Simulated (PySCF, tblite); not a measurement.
# C₇H₁₁FGaN: geometry, infrared bands and NMR shifts, part 2 of 2

tblite 0.8.0 and PySCF 2.14.0. Atoms count from 0. The steps go on from the part before.

**3. Harmonic vibrations with GFN2-xTB**

The job: settings as JSON, then the geometry in Å.

```
{"job": {"kind": "ir", "xc": "GFN2-xTB", "basis": "xTB"}, "charge": 0, "multiplicity": 1}
C      2.335598     0.291842    -1.964482
C      1.883158    -0.292894    -1.011768
C      1.085901    -0.806542     0.093779
C      1.652948    -0.253465     1.389666
C      1.234950     0.866307     1.944751
N     -0.275147    -0.400175    -0.227306
C     -1.302387    -0.955631     0.629775
C     -2.653644    -0.406628     0.204440
Ga    -0.345392     1.098518    -1.337656
F      0.258329     2.703299    -0.961046
H      2.900128     0.695978    -2.757991
H      1.149551    -1.907960     0.118587
H      2.449815    -0.841238     1.825232
H      0.445324     1.455102     1.494174
H      1.656361     1.244788     2.860239
H     -1.118333    -0.717070     1.688805
H     -1.302634    -2.052189     0.531340
H     -2.835010    -0.653185    -0.843102
H     -3.453714    -0.817820     0.815102
H     -2.648798     0.684787     0.309216
H     -1.125924     1.081118    -2.647522
```

The log of the run:

```text
mode    cm-1     km/mol
  1      28.5      3.08
  2      56.6      3.24
  3      64.2      0.86
  4      82.4      6.85
  5      97.3      1.06
  6     116.7     12.91
  7     123.4     13.18
  8     144.8      6.87
  9     153.9      2.51
 10     215.2      5.26
 11     251.6      0.51
 12     296.1     16.13
 13     333.4     85.95
 14     365.0      3.33
 15     383.0     13.69
 16     438.0     26.48
 17     467.0     82.28
 18     513.3      1.55
 19     532.6     71.97
 20     611.3     24.59
 21     616.6     20.76
 22     669.7     21.90
 23     685.4     12.97
 24     841.8      2.14
 25     890.4      5.89
 26     909.2      6.38
 27     943.8     20.20
 28     993.8      8.98
 29    1006.2     18.43
 30    1022.2     19.81
 31    1084.6      6.48
 32    1127.3     25.89
 33    1128.5      5.96
 34    1167.4     51.64
 35    1225.4     12.05
 36    1235.3      1.31
 37    1263.2     24.16
 38    1271.7      1.80
 39    1332.5      4.02
 40    1385.7      0.84
 41    1387.9      4.79
 42    1465.7      2.40
 43    1468.7      4.57
 44    1502.5      5.82
 45    1705.8      4.29
 46    1782.9    286.63
 47    2210.1     22.18
 48    2809.6     63.90
 49    2830.5     59.26
 50    2868.5     85.23
 51    2917.8     62.65
 52    2983.0     30.61
 53    3034.1     13.16
 54    3034.1     28.32
 55    3056.9     48.01
 56    3120.6     40.87
 57    3329.0     18.26
```

The strongest bands and the atoms that carry them (share of the mass-weighted mode):

```
cm⁻¹  km/mol               atoms
 333    86.0            H20 85 %
 467    82.3   F9 44 %, Ga8 23 %
 533    72.0            H20 86 %
1783   286.6            H20 98 %
2810    63.9            H11 93 %
2830    59.3  H15 53 %, H16 38 %
2868    85.2  H16 55 %, H15 41 %
2918    62.6            H19 92 %
```

**4. Nuclear shieldings: PBE0/pcSseg-1**

Settings changed since step 3:

```diff
@@ -1,2 +1,2 @@
-{"job": {"kind": "ir", "xc": "GFN2-xTB", "basis": "xTB"}, "charge": 0, "multiplicity": 1}
+{"job": {"kind": "nmr", "xc": "PBE0", "basis": "pcSseg-1"}, "charge": 0, "multiplicity": 1}
 C      2.335598     0.291842    -1.964482
```

Method: GIAO PBE0/pcSseg-1 NMR shielding, non-relativistic, gas phase.

The log of the run:

```text
coarse grid: 81288 points
cycle   1  E = -2351.5772654090  dE =  6.459e-01  |g| = 1.211e+00  |ddm| = 4.359e+00
cycle   2  E = -2351.3056109002  dE =  2.717e-01  |g| = 1.812e+00  |ddm| = 1.826e+00
cycle   3  E = -2351.7425349262  dE = -4.369e-01  |g| = 2.853e-01  |ddm| = 1.234e+00
cycle   4  E = -2351.7548316826  dE = -1.230e-02  |g| = 8.165e-02  |ddm| = 2.208e-01
cycle   5  E = -2351.7554693518  dE = -6.377e-04  |g| = 3.484e-02  |ddm| = 6.761e-02
cycle   6  E = -2351.7557280028  dE = -2.587e-04  |g| = 1.042e-02  |ddm| = 3.378e-02
cycle   7  E = -2351.7557513964  dE = -2.339e-05  |g| = 3.624e-03  |ddm| = 9.940e-03
cycle   8  E = -2351.7557542224  dE = -2.826e-06  |g| = 9.693e-04  |ddm| = 3.474e-03
final grid: 173440 points
cycle   9  E = -2351.7556813090  dE =  2.367e-07  |g| = 1.668e-03  |ddm| = 3.828e-03
cycle  10  E = -2351.7556798795  dE =  1.429e-06  |g| = 3.015e-03  |ddm| = 3.894e-03
cycle  11  E = -2351.7556818840  dE = -2.005e-06  |g| = 3.355e-04  |ddm| = 2.490e-03
cycle  12  E = -2351.7556819090  dE = -2.499e-08  |g| = 6.195e-05  |ddm| = 2.941e-04
cycle  13  E = -2351.7556819098  dE = -7.976e-10  |g| = 1.137e-05  |ddm| = 5.275e-05
converged SCF energy = -2351.7556819098

GIAO shielding tensors (ppm)
atom      isotropic    diamagn.    paramagn.     s11        s22        s33       span
  0 C      104.649     260.773    -156.124     35.289     52.500    226.158    190.869
  1 C       85.239     265.874    -180.635    -23.081     -7.544    286.343    309.424
  2 C      132.263     241.377    -109.114    117.573    126.520    152.697     35.123
  3 C       46.276     256.329    -210.053    -72.867     62.455    149.241    222.108
  4 C       61.132     256.454    -195.322    -60.714     63.637    180.473    241.187
  5 N      178.174     335.174    -157.000    124.140    197.301    213.081     88.941
  6 C      138.563     243.398    -104.836    117.128    127.392    171.168     54.041
  7 C      167.967     250.664     -82.697    154.880    164.783    184.236     29.357
  8 Ga    1470.467    2641.940   -1171.473   1263.405   1446.020   1701.977    438.572
  9 F      290.684     478.897    -188.213    172.813    337.954    361.284    188.471
 10 H       29.260      33.609      -4.349     23.798     25.056     38.925     15.127
 11 H       27.605      29.313      -1.708     23.978     25.311     33.527      9.548
 12 H       25.729      30.209      -4.479     23.921     26.251     27.016      3.094
 13 H       25.245      33.733      -8.487     21.742     24.134     29.861      8.119
 14 H       25.771      28.314      -2.543     23.787     25.054     28.473      4.686
 15 H       28.629      31.366      -2.737     23.265     29.199     33.422     10.157
 16 H       28.902      30.227      -1.325     24.031     27.084     35.590     11.558
 17 H       30.021      30.509      -0.488     25.802     28.983     35.277      9.475
 18 H       30.198      27.709       2.488     25.732     26.838     38.022     12.290
 19 H       30.762      31.310      -0.548     26.411     31.014     34.860      8.449
 20 H       26.461      29.709      -3.248     19.752     20.578     39.053     19.300
```

Run time: 2.5 min. Hardware: 1 thread of Arm Neoverse N1, shared host; peak memory 1.1 GiB.

The references, computed at this level on geometries of the same kind, shield at (ppm): ¹H TMS 31.72, ¹³C TMS 186.9, ¹⁹F CFCl3 170.9, ¹⁵N NH3 267.7. Their shielding less the atom's gives the shift. The references are single molecules in the gas phase, so shifts against H2O, NH3, PH3, H3PO4 or CFCl3 are not on the usual liquid scales and can be off by tens of ppm. Atoms listed in one row are averaged.

```
        atoms                                environment  σ (ppm)  δ (ppm)
           C3                                  alkene CH     46.3    140.6
           C4                       terminal =CH2 carbon     61.1    125.8
           C1                              alkyne carbon     85.2    101.7
           C0                     terminal alkyne carbon    104.6     82.3
           C2                 allylic sp3 CH bonded to N    132.3     54.7
           C6                        sp3 CH2 bonded to N    138.6     48.4
           C7                              methyl carbon    168.0     19.0
          H13         hydrogen on a terminal =CH2 carbon    25.25     6.47
          H12                   hydrogen on an alkene CH    25.73     5.99
          H14         hydrogen on a terminal =CH2 carbon    25.77     5.95
          H20            hydrogen on a Ga bonded to F, N    26.46     5.26
          H11  hydrogen on an allylic sp3 CH bonded to N    27.61     4.11
          H15         hydrogen on an sp3 CH2 bonded to N    28.63     3.09
          H16         hydrogen on an sp3 CH2 bonded to N    28.90     2.82
          H10       hydrogen on a terminal alkyne carbon    29.26     2.46
H17, H18, H19                hydrogen on a methyl carbon    30.33     1.39
           N5                 nitrogen bonded to 2 C, Ga    178.2     89.6
          Ga8                       Ga bonded to F, N, H     1470        –
           F9                      fluorine bonded to Ga    290.7   -119.7
```

Charges from the same density, by scheme (e):

```
atoms  Mulliken    IAO  Hirshfeld  ESP fit
   C0     -0.27  -0.22      -0.07    -0.41
   C1      0.15   0.00      -0.01     0.06
   C2      0.05  -0.01       0.02     0.07
   C3     -0.18  -0.16      -0.05    -0.13
   C4     -0.13  -0.29      -0.09    -0.34
   N5     -0.91  -0.49      -0.20    -0.72
   C6      0.02  -0.13      -0.03     0.45
   C7     -0.32  -0.41      -0.12    -0.47
  Ga8      1.01   0.90       0.49     0.88
   F9     -0.51  -0.54      -0.32    -0.45
```

Mayer bond orders: C0–C1 2.53, C1–C2 1.03, C2–C3 0.99, C3–C4 1.99, C2–N5 0.99, N5–C6 0.95, C6–C7 1.07, N5–Ga8 0.71, Ga8–F9 0.81.

The fields below are evaluated on a grid from the run's orbitals.

Frontier orbitals at PBE0/pcSseg-1, with the share of their density that lies nearest to each atom:

```
orbital  energy (eV)                     lies on
   HOMO        -6.45            N5 63 %; H15 7 %
   LUMO        -0.51  C1 19 %; Ga8 15 %; C0 11 %
```

ELF in a plane through or near 8 of the atoms.

Ten even steps from ' ' (0.00) to '@' (1.00):
```
                                                        
                                                        
                                                        
                                                        
              ..==++--                                  
            ..%%@@@@@@==--::    ::==..                  
            ..%%@@@@@@**++::  ::%%%%==                  
              ::**##******..  ==%%%%==    ..==::        
                  ::##@@**--..--==::==::--%%@@@@..      
              ..::--++::--%%**%%++::%%****@@@@@@::      
          ::==**##++####++##--++**==**++**++++--        
        ..--++%%%%--..==..**%%%%++  **@@@@%%::          
          --**==::**%%==  ::====::  ##@@@@@@++          
        --%%@@%%--==##::  ......    ..%%@@%%::          
        ##@@@@@@%%**++..  ..==++++                      
        ::%%@@@@==..      ==@@@@@@==                    
                          --##%%##..                    
                              ..                        
                                                        
                                                        
```
The map spans 12.4 Å across and 11.3 Å up, centred on the molecule. Atoms in the plane (x, y in Å): C0 (-2.5, -1.7), C1 (-1.9, -0.7), C2 (-0.9, 0.4), N5 (0.3, -0.3), C6 (1.5, 0.6), H10 (-3.2, -2.5), H12 (-2.1, 2.2), H17 (2.8, -1.1).

On the surface of density 0.002 e/bohr³ the electrostatic potential runs from -1.78 V near F9 to 1.69 V near H10.

**5. Results**

This closing draws on all 2 parts.

| quantity | value |
| --- | --- |
| strongest single infrared mode (GFN2-xTB) | 1783 cm⁻¹, 287 km/mol |
| zero-point energy (GFN2-xTB) | 96.6 kcal/mol |
| ¹³C shifts against TMS (PBE0/pcSseg-1) | 140.6, 125.8, 101.7, 82.3, 54.7, 48.4, 19.0 ppm |
| ¹H shifts against TMS (PBE0/pcSseg-1, means over atoms taken as alike) | 6.47, 5.99, 5.95, 5.26, 4.11, 3.09, 2.82, 2.46, 1.39 ppm |
| ¹⁵N shifts against NH3 (PBE0/pcSseg-1) | 89.6 ppm |
| ¹⁹F shifts against CFCl3 (PBE0/pcSseg-1) | -119.7 ppm |
| shieldings of Ga (PBE0/pcSseg-1) | Ga8 1470.5 ppm |
| surface potential, least and greatest | -1.78 V and 1.69 V |

In words: Relaxing lowered the energy by 1.869 eV in 289 steps; the close pair that moved most is Ga8–H20, from 1.673 to 1.525 Å. No mode is imaginary among the 57: a minimum at this level. The strongest single mode, at 1783 cm⁻¹, moves mainly H20. Unscaled tight-binding wavenumbers are off by several per cent, some by more. Its intensities can rank the bands wrongly. The most deshielded carbon is C3 (alkene CH), at 140.6 ppm: as expected for a trigonal carbon in a double bond. At PBE0/pcSseg-1: The largest span, 439 ppm, is at Ga8, where the paramagnetic term is -1171 ppm. At PBE0/pcSseg-1, counted by nearest atom on the grid, the HOMO lies on N5 63 %; H15 7 %, the LUMO on C1 19 %; Ga8 15 %. Spin-orbit coupling is left out, which matters for shieldings and couplings at and beside the heavy atoms.
